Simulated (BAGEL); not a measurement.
**GaCl (SMILES [Cl][Ga]) at CASPT2(10,8)/cc-pVTZ (density fitting with cc-pvqz-jkfit)**

Aim: the vertical singlet–triplet gap of GaCl at CASPT2(10,8)/cc-pVTZ (density fitting with cc-pvqz-jkfit), from 2 runs. 

Program for the calculation: BAGEL 1.2.2.

10 further runs of the same task are left out: 7 that didn't finish, 3 set aside as unsound or not needed.

## Step 1: The system as given

GaCl: 2 atoms, total charge 0, spin state singlet. As SMILES, `[Cl][Ga]`. The coordinates come from a PBE0-D4/def2-TZVP relaxation.

Bond lengths: Cl1–Ga2 2.216 Å.

## Step 2: A single-point energy at CASPT2(10,8)/cc-pVTZ (density fitting with cc-pvqz-jkfit)

Input file calc.json:

```json
{ "bagel" : [

{
  "title" : "molecule",
  "basis" : "cc-pvtz.json",
  "df_basis" : "cc-pvqz-jkfit",
  "angstrom" : true,
  "geometry" : [
    { "atom" : "Cl", "xyz" : [    0.000000,    0.000000,   -0.023560 ] },
    { "atom" : "Ga", "xyz" : [    0.000000,    0.000000,    2.192160 ] }
  ]
},
{
  "title" : "hf"
},
{
  "title" : "casscf",
  "nstate" : 1,
  "nact" : 8,
  "nclosed" : 19,
  "maxiter" : 200,
  "natocc" : true
},
{
  "title" : "print",
  "file" : "orbitals.molden",
  "orbitals" : true
},
{
  "title" : "smith",
  "method" : "caspt2",
  "ms" : true,
  "xms" : true,
  "sssr" : true,
  "shift" : 0.0,
  "ncore" : 14
}

]}
```

The basis set cc-pVTZ is read from a file made from the Basis Set Exchange's data (not shown).

On the command line:

```sh
$ BAGEL_NUM_THREADS=1 BAGEL calc.json > calc.out
```

The program printed:

```text
* using 1 threads per process

  ===============================================================
  ===============================================================

  *** Geometry ***

  { "atom" : "Cl", "xyz" : [      0.000000,      0.000000,     -0.044522 ] },
  { "atom" : "Ga", "xyz" : [      0.000000,      0.000000,      4.142582 ] },

  Number of auxiliary basis functions:      366

  Since a DF basis is specified, we compute 2- and 3-index integrals:
    o Being stored without compression. Storage requirement is 0.017 GB

  Number of basis functions:       77
  Number of electrons      :       48

    * METHOD: MOLECULE                             0.14

  *** RHF ***

  === Nuclear Repulsion ===
   125.8626496232

      * DIIS with orbital gradients will be used.

  === RHF iteration (cc-pvtz.json) ===
      0      -2382.82960837          0.00968833           0.04
      1      -2382.87103641          0.00441357           0.04
      2      -2382.87938531          0.00071844           0.05
      3      -2382.87986637          0.00017306           0.04
      4      -2382.87989263          0.00007560           0.05
      5      -2382.87989690          0.00002061           0.04
      6      -2382.87989724          0.00000397           0.04
      7      -2382.87989725          0.00000120           0.04
      8      -2382.87989725          0.00000030           0.04
      9      -2382.87989725          0.00000006           0.04
     10      -2382.87989725          0.00000003           0.04
     11      -2382.87989725          0.00000001           0.04
    * SCF iteration converged.

    * Permanent dipole moment:
           (   -0.000000,     0.000000,    -0.939448) a.u.

    * METHOD: HF                                   0.69

  ---------------------------
      CASSCF calculation
  ---------------------------

    * nstate   :      1
    * nclosed  :     19
    * nact     :      8
    * nvirt    :     50
  === CASSCF iteration (cc-pvtz.json) ===

    * Using the second-order algorithm

      0  0     -2382.89362220     1.07e-03      0.05

      1  0     -2382.91476764     7.76e-04      0.27

      2  0     -2382.91886357     3.05e-04      0.29

      3  0     -2382.91958767     1.49e-04      0.30

      4  0     -2382.91992385     1.19e-04      0.27

      5  0     -2382.92016805     1.17e-04      0.26

      6  0     -2382.92037113     1.09e-04      0.28

      7  0     -2382.92051969     9.24e-05      0.29

      8  0     -2382.92061039     7.33e-05      0.28

      9  0     -2382.92065790     5.54e-05      0.28

     10  0     -2382.92068040     4.02e-05      0.29

     11  0     -2382.92069049     2.83e-05      0.30

     12  0     -2382.92069492     1.95e-05      0.29

     13  0     -2382.92069685     1.33e-05      0.29

     14  0     -2382.92069768     8.92e-06      0.29

     15  0     -2382.92069804     5.96e-06      0.28

     16  0     -2382.92069820     3.96e-06      0.29

     17  0     -2382.92069827     2.63e-06      0.29

     18  0     -2382.92069830     1.74e-06      0.30

     19  0     -2382.92069831     1.15e-06      0.30

     20  0     -2382.92069832     7.55e-07      0.30

     21  0     -2382.92069832     4.97e-07      0.29

     22  0     -2382.92069832     3.27e-07      0.29

     23  0     -2382.92069832     2.15e-07      0.28

     24  0     -2382.92069832     1.41e-07      0.28

     25  0     -2382.92069832     9.29e-08      0.28

     26  0     -2382.92069832     6.10e-08      0.28

     27  0     -2382.92069832     4.01e-08      0.26

     28  0     -2382.92069832     2.63e-08      0.28

     29  0     -2382.92069832     1.73e-08      0.28

     30  0     -2382.92069832     1.14e-08      0.27

     31  0     -2382.92069832     7.47e-09      0.26

    * Second-order optimization converged. *

     guess   0:   closed 11111...             open ........

  === FCI iteration ===

      0  0     -2382.87913260     3.50e-03      0.00
      1  0     -2382.91857637     1.03e-03      0.00
      2  0     -2382.92050654     3.22e-04      0.00
      3  0     -2382.92068752     7.22e-05      0.00
      4  0     -2382.92069767     1.90e-05      0.00
      5  0     -2382.92069827     5.36e-06      0.00
      6  0     -2382.92069832     1.19e-06      0.00
      7  0     -2382.92069832     2.13e-07      0.00
      8  0     -2382.92069832     3.85e-08      0.00
      9  0     -2382.92069832     8.07e-09      0.00
     10  0     -2382.92069832     1.55e-09      0.00
     11  0     -2382.92069832     3.17e-10      0.00
     12  0 *   -2382.92069832     7.06e-11      0.00

     * ci vector, state   0, <S^2> = -0.0000
       22222...     0.9719031622
       2222.2..    -0.1467135103
       2222..2.    -0.1467135103
       222.2..2    -0.0717454700

    * METHOD: CASSCF                               8.93

    * METHOD: PRINT                                0.01

  === SMITH program ===

    * freezing 14 orbitals

    * Approximate memory requirement for SMITH calulation per MPI process:
      o Storage requirement for T-amplitude, lambda, and residual is 0.01 GB
      o Storage requirement for MO integrals is 0.00 GB
    * Calculating and saving rdm4f

    * Zeroth order energy : state  0       -5.6198774763

    * CASPT2 iteration is performed using redundant basis

      ---- iteration ----

        0    -0.27602980     0.00590602      0.13
        1    -0.27719315     0.00063478      0.12
        2    -0.27722500     0.00008347      0.13
        3    -0.27722547     0.00001280      0.13
        4    -0.27722548     0.00000187      0.13
        5    -0.27722548     0.00000030      0.13

      -------------------

    * CASPT2 energy : state  0    -2383.1979238055
        reference weight              0.9113126706

    * METHOD: SMITH                                1.76

  ===============================================================
```

It took 12 s on 1 thread of Arm Neoverse V2, shared host; peak memory 0.23 GiB.

## Step 3: The triplet, same level

Input file job.json:

```json
{ "bagel" : [

{
  "title" : "molecule",
  "basis" : "cc-pvtz.json",
  "df_basis" : "cc-pvqz-jkfit",
  "angstrom" : true,
  "geometry" : [
    { "atom" : "Cl", "xyz" : [    0.000000,    0.000000,   -0.023560 ] },
    { "atom" : "Ga", "xyz" : [    0.000000,    0.000000,    2.192160 ] }
  ]
},
{ "title" : "hf" },
{ "title" : "casscf", "nstate" : 1, "nact" : 8, "nclosed" : 19, "nspin" : 2, "maxiter" : 200, "natocc" : true },
{ "title" : "print", "file" : "orbitals.molden", "orbitals" : true },
{ "title" : "smith", "method" : "caspt2", "ms" : true, "xms" : true, "sssr" : true, "shift" : 0.0, "ncore" : 14 }

]}
```

The basis set cc-pVTZ is read from a file made from the Basis Set Exchange's data (not shown).

On the command line:

```sh
$ BAGEL_NUM_THREADS=1 BAGEL job.json > job.out
```

The program printed:

```text
* using 1 threads per process

  ===============================================================
  ===============================================================

  *** Geometry ***

  { "atom" : "Cl", "xyz" : [      0.000000,      0.000000,     -0.044522 ] },
  { "atom" : "Ga", "xyz" : [      0.000000,      0.000000,      4.142582 ] },

  Number of auxiliary basis functions:      366

  Since a DF basis is specified, we compute 2- and 3-index integrals:
    o Being stored without compression. Storage requirement is 0.017 GB

  Number of basis functions:       77
  Number of electrons      :       48

    * METHOD: MOLECULE                             0.14

  *** RHF ***

  === Nuclear Repulsion ===
   125.8626496232

      * DIIS with orbital gradients will be used.

  === RHF iteration (cc-pvtz.json) ===
      0      -2382.82960837          0.00968833           0.04
      1      -2382.87103641          0.00441357           0.04
      2      -2382.87938531          0.00071844           0.04
      3      -2382.87986637          0.00017306           0.04
      4      -2382.87989263          0.00007560           0.04
      5      -2382.87989690          0.00002061           0.04
      6      -2382.87989724          0.00000397           0.04
      7      -2382.87989725          0.00000120           0.04
      8      -2382.87989725          0.00000030           0.04
      9      -2382.87989725          0.00000006           0.04
     10      -2382.87989725          0.00000003           0.04
     11      -2382.87989725          0.00000001           0.04
    * SCF iteration converged.

    * Permanent dipole moment:
           (   -0.000000,     0.000000,    -0.939448) a.u.

    * METHOD: HF                                   0.65

  ---------------------------
      CASSCF calculation
  ---------------------------

    * nstate   :      1
    * nclosed  :     19
    * nact     :      8
    * nvirt    :     50
  === CASSCF iteration (cc-pvtz.json) ===

    * Using the second-order algorithm

      0  0     -2382.76119753     6.74e-03      0.04

      1  0     -2382.79048715     7.10e-04      0.27

      2  0     -2382.80681654     7.00e-04      0.24

      3  0     -2382.81090809     4.51e-04      0.24

      4  0     -2382.81355091     4.81e-04      0.25

      5  0     -2382.81480075     3.53e-04      0.26

      6  0     -2382.81516559     2.11e-04      0.26

      7  0     -2382.81526042     1.13e-04      0.25

      8  0     -2382.81528780     5.95e-05      0.29

      9  0     -2382.81529698     3.22e-05      0.30

     10  0     -2382.81530038     1.83e-05      0.29

     11  0     -2382.81530172     1.09e-05      0.28

     12  0     -2382.81530225     6.64e-06      0.28

     13  0     -2382.81530247     4.14e-06      0.26

     14  0     -2382.81530255     2.60e-06      0.28

     15  0     -2382.81530259     1.65e-06      0.29

     16  0     -2382.81530260     1.05e-06      0.29

     17  0     -2382.81530261     6.69e-07      0.30

     18  0     -2382.81530261     4.27e-07      0.30

     19  0     -2382.81530261     2.73e-07      0.29

     20  0     -2382.81530261     1.74e-07      0.27

     21  0     -2382.81530261     1.11e-07      0.25

     22  0     -2382.81530261     7.11e-08      0.25

     23  0     -2382.81530261     4.55e-08      0.26

     24  0     -2382.81530261     2.91e-08      0.24

     25  0     -2382.81530261     1.86e-08      0.24

     26  0     -2382.81530261     1.19e-08      0.26

     27  0     -2382.81530261     7.63e-09      0.26

    * Second-order optimization converged. *

     guess   0:   closed 1111....             open ....11..

  === FCI iteration ===

      0  0     -2382.77993879     5.50e-03      0.00
      1  0     -2382.81416645     1.13e-03      0.00
      2  0     -2382.81521531     2.98e-04      0.00
      3  0     -2382.81529709     6.49e-05      0.00
      4  0     -2382.81530217     2.00e-05      0.00
      5  0     -2382.81530257     5.25e-06      0.00
      6  0     -2382.81530261     1.48e-06      0.00
      7  0     -2382.81530261     4.07e-07      0.00
      8  0     -2382.81530261     9.60e-08      0.00
      9  0     -2382.81530261     2.70e-08      0.00
     10  0     -2382.81530261     7.78e-09      0.00
     11  0     -2382.81530261     1.58e-09      0.00
     12  0     -2382.81530261     3.23e-10      0.00
     13  0 *   -2382.81530261     5.83e-11      0.00

     * ci vector, state   0, <S^2> = 2.0000
       2222aa..    -0.9890018670
       222.aa2.     0.0607479498
       22.2aa.2     0.0510614554

    * METHOD: CASSCF                               7.40

    * METHOD: PRINT                                0.01

  === SMITH program ===

    * freezing 14 orbitals

    * Approximate memory requirement for SMITH calulation per MPI process:
      o Storage requirement for T-amplitude, lambda, and residual is 0.01 GB
      o Storage requirement for MO integrals is 0.00 GB
    * Calculating and saving rdm4f

    * Zeroth order energy : state  0       -5.3187585153

    * CASPT2 iteration is performed using redundant basis

      ---- iteration ----

        0    -0.25719819     0.00569647      0.11
        1    -0.25857433     0.00072699      0.11
        2    -0.25862305     0.00009418      0.11
        3    -0.25862398     0.00001884      0.12
        4    -0.25862402     0.00000310      0.12
        5    -0.25862402     0.00000059      0.12

      -------------------

    * CASPT2 energy : state  0    -2383.0739266353
        reference weight              0.9142386372

    * METHOD: SMITH                                1.58

  ===============================================================
```

Wall time 10 s (1 thread of Arm Neoverse V2, shared host); peak memory 0.17 GiB.

## Step 4: Outcome

At CASPT2(10,8)/cc-pVTZ (density fitting with cc-pvqz-jkfit), 14 core orbitals frozen:

```
                                        quantity           value
                           singlet: total energy  -2383.19792 Eh
                           triplet: total energy  -2383.07393 Eh
vertical energy of the triplet above the singlet        3.374 eV
```

What this shows: At this shape the triplet lies 3.37 eV (78 kcal/mol) above the singlet.
